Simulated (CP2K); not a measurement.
**CH4BFOZn (SMILES CB[O][Zn][F]) at PM3**

Aim: the energy difference between two shapes of CH4BFOZn at PM3, from 2 runs. 

The calculation is run with CP2K 2026.2.

2 further runs of the same task are left out: 2 set aside as unsound or not needed.

## (1) The system as given

The species is CH4BFOZn (9 atoms), meant as a singlet with charge 0. SMILES: `CB[O][Zn][F]`. The shape comes from GFN2-xTB, which is rough for such elements, and wasn't checked as a minimum. This is one conformer, not always the lowest.

Bond lengths: C1–B2 1.602 Å, B2–O3 1.308 Å, O3–Zn4 1.757 Å, Zn4–F5 1.715 Å, C1–H6 1.087 Å, C1–H7 1.084 Å, C1–H8 1.087 Å, B2–H9 1.179 Å. Some angles: C1–B2–O3 115.0°, B2–O3–Zn4 144.6°, O3–Zn4–F5 123.4°, C1–B2–H9 119.3°, O3–B2–H9 125.7°, B2–C1–H6 109.5°, B2–C1–H7 112.4°, B2–C1–H8 109.4°, H6–C1–H7 108.9°, H6–C1–H8 107.7°.

## (2) A single-point energy at PM3

Contents of gas.inp:

```
&GLOBAL
  PROJECT gas
  RUN_TYPE ENERGY
  PRINT_LEVEL MEDIUM
&END GLOBAL
&FORCE_EVAL
  METHOD QS
  &DFT
    CHARGE 0
    MULTIPLICITY 1
    &QS
      METHOD PM3
      EPS_DEFAULT 1.0E-10
      &SE
        &COULOMB
          CUTOFF [angstrom] 50
          RC_RANGE [angstrom] 0
        &END COULOMB
        &EXCHANGE
          CUTOFF [angstrom] 50
          RC_RANGE [angstrom] 0
        &END EXCHANGE
      &END SE
    &END QS
    &POISSON
      PERIODIC NONE
      POISSON_SOLVER ANALYTIC
    &END POISSON
    &SCF
      SCF_GUESS ATOMIC
      EPS_SCF 1.0E-06
      MAX_SCF 100
      ADDED_MOS 8
      &DIAGONALIZATION
        ALGORITHM STANDARD
      &END DIAGONALIZATION
      &MIXING
        METHOD DIRECT_P_MIXING
        ALPHA 0.4
      &END MIXING
      &SMEAR ON
        METHOD FERMI_DIRAC
        ELECTRONIC_TEMPERATURE [K] 300
      &END SMEAR
    &END SCF
    &PRINT
      &MOMENTS
        PERIODIC F
        REFERENCE COM
        MAX_MOMENT 1
      &END MOMENTS
      &MO ON
        ENERGIES T
        OCCUPATION_NUMBERS T
        NDIGITS 6
        &EACH
          QS_SCF 0
        &END EACH
        ADD_LAST NUMERIC
      &END MO
      &HIRSHFELD OFF
      &END HIRSHFELD
    &END PRINT
  &END DFT
  &SUBSYS
    &CELL
      ABC [angstrom] 13.9 17.6 15.7
      PERIODIC NONE
    &END CELL
    &COORD
      C      6.714760     6.754495     8.243155
      B      7.349560     8.164235     8.663095
      O      7.186180     9.125355     7.791315
      Zn     7.516150    10.816225     7.445955
      F      7.018460    11.599105     6.004075
      H      5.989060     6.445825     8.991825
      H      6.225920     6.792725     7.276285
      H      7.497660     6.000895     8.210975
      H      7.910940     8.259495     9.695925
    &END COORD
  &END SUBSYS
&END FORCE_EVAL
```

Run with:

```bash
$ OMP_NUM_THREADS=1 cp2k.psmp -i gas.inp -o gas.out
```

Log:

```text
CP2K| version string:                                       CP2K version 2026.2
[...]
 GLOBAL| Method name                                                        CP2K
[...]
 GLOBAL| Run type                                                         ENERGY
[...]
                             - Atoms:                                          9
[...]
                             - Spherical basis functions:                     24
[...]
 Number of electrons:                                                         26
[...]
     1 P_Mix/Diag. 0.40E+00    0.0     0.77634186       -31.1346034467 -3.11E+01
[...]
    18 DIIS/Diag.  0.60E-07    0.0     0.00000028       -36.7381001292 -1.46E-12
  *** SCF run converged in    18 steps ***
  Core-core repulsion energy [eV]:                           1398.07244475635275
  Core Hamiltonian energy [eV]:                             -1663.95368236473337
  Two-electron integral energy [eV]:                        -1467.62661433517269
  Electronic energy [eV]:                                   -2397.76698953231971
  Electronic entropic energy:                                  -0.00000000000000
  Fermi energy:                                                -0.09165760994372
  Total energy [eV]:                                         -999.69454477596673
  Atomic reference energy [eV]:                               996.96556405168201
  Heat of formation [kcal/mol]:                               -62.93179551077269
[...]
 SE_DIPOLE| Moment [Debye]         -1.57671716      -0.87021682      -2.59610230
 SE_DIPOLE| Derivative [a.u.]       0.00000000       0.00000000       0.00000000
 ENERGY| Total FORCE_EVAL ( QS ) energy [hartree]            -36.738100129189164
[...]
```

Run time: 1.1 s. Hardware: 1 thread of Intel Xeon 6975P-C (Granite Rapids), shared host; peak memory 0.19 GiB.

## (3) The distorted shape

Contents of mol.inp:

```
&global
    project mol
    run_type ENERGY
    print_level MEDIUM
&end global

&force_eval
    method Quickstep
    &dft
        &qs
            method PM3
            eps_default 1.0E-10
            &se
                &coulomb
                    cutoff [angstrom] 50
                    rc_range [angstrom] 0
                &end coulomb
                &exchange
                    cutoff [angstrom] 50
                    rc_range [angstrom] 0
                &end exchange
            &end se
        &end qs
        &poisson
            periodic NONE
            poisson_solver ANALYTIC
        &end poisson
        &scf
            scf_guess ATOMIC
            eps_scf 1.0E-06
            max_scf 100
            added_mos 8
            &diagonalization
                algorithm STANDARD
            &end diagonalization
            &mixing
                method DIRECT_P_MIXING
                alpha 0.4
            &end mixing
            &smear ON
                method FERMI_DIRAC
                electronic_temperature [K] 300
            &end smear
        &end scf
        &print
            &moments
                periodic F
                reference COM
                max_moment 1
            &end moments
            &mo ON
                energies T
                occupation_numbers T
                ndigits 6
                &each
                    qs_scf 0
                &end each
                add_last NUMERIC
            &end mo
            &hirshfeld OFF
            &end hirshfeld
        &end print
    &end dft
    &subsys
        &cell
            abc 14 17.6 15.7
            periodic NONE
        &end cell
        &coord
            C      6.740014     6.731744     8.188086
            B      7.365038     8.174222     8.662180
            O      7.206790     9.090947     7.756756
            Zn     7.531814    10.831634     7.460322
            F      7.039928    11.601988     6.007575
            H      6.016770     6.437489     8.958971
            H      6.268214     6.802191     7.263762
            H      7.486698     5.998012     8.208691
            H      7.983230     8.275580     9.692425
        &end coord
    &end subsys
&end force_eval
```

Run with:

```bash
$ OMP_NUM_THREADS=1 cp2k.psmp mol.inp > mol.out
```

Log:

```text
CP2K| version string:                                       CP2K version 2026.2
[...]
 GLOBAL| Method name                                                        CP2K
[...]
 GLOBAL| Run type                                                         ENERGY
[...]
                             - Atoms:                                          9
[...]
                             - Spherical basis functions:                     24
[...]
 Number of electrons:                                                         26
[...]
     1 P_Mix/Diag. 0.40E+00    0.0     0.76713302       -31.1335625915 -3.11E+01
[...]
    18 DIIS/Diag.  0.62E-07    0.0     0.00000028       -36.7332150331 -1.24E-12
  *** SCF run converged in    18 steps ***
  Core-core repulsion energy [eV]:                           1397.77414136938683
  Core Hamiltonian energy [eV]:                             -1663.18995434545559
  Two-electron integral energy [eV]:                        -1468.29160314898741
  Electronic energy [eV]:                                   -2397.33575591994895
  Electronic entropic energy:                                  -0.00000000000000
  Fermi energy:                                                -0.09720287041746
  Total energy [eV]:                                         -999.56161455056247
  Atomic reference energy [eV]:                               996.96556405168201
  Heat of formation [kcal/mol]:                               -59.86635144665607
[...]
 SE_DIPOLE| Moment [Debye]         -1.46139693      -1.22368906      -2.73016351
 SE_DIPOLE| Derivative [a.u.]       0.00000000       0.00000000       0.00000000
 ENERGY| Total FORCE_EVAL ( QS ) energy [hartree]            -36.733215033079937
[...]
```

Run time: 0.95 s. Hardware: 1 thread of Intel Xeon 6975P-C (Granite Rapids), shared host; peak memory 0.18 GiB.

## (4) Results

Level: PM3.

```
                              quantity           value
             first shape: total energy    -36.73810 Eh
            first shape: dipole moment          3.16 D
              first shape: HOMO energy       -10.49 eV
              first shape: LUMO energy        -1.60 eV
            first shape: HOMO–LUMO gap         8.90 eV
        first shape: heat of formation  -62.9 kcal/mol
         distorted shape: total energy    -36.73322 Eh
        distorted shape: dipole moment          3.33 D
          distorted shape: HOMO energy       -10.36 eV
          distorted shape: LUMO energy        -1.75 eV
        distorted shape: HOMO–LUMO gap         8.61 eV
    distorted shape: heat of formation  -59.9 kcal/mol
energy change with the atoms displaced        0.133 eV
```

What this shows: With the atoms displaced the energy rises by 0.13 eV (12.8 kJ/mol). The first shape isn't relaxed at this level, so the change isn't measured from a minimum.
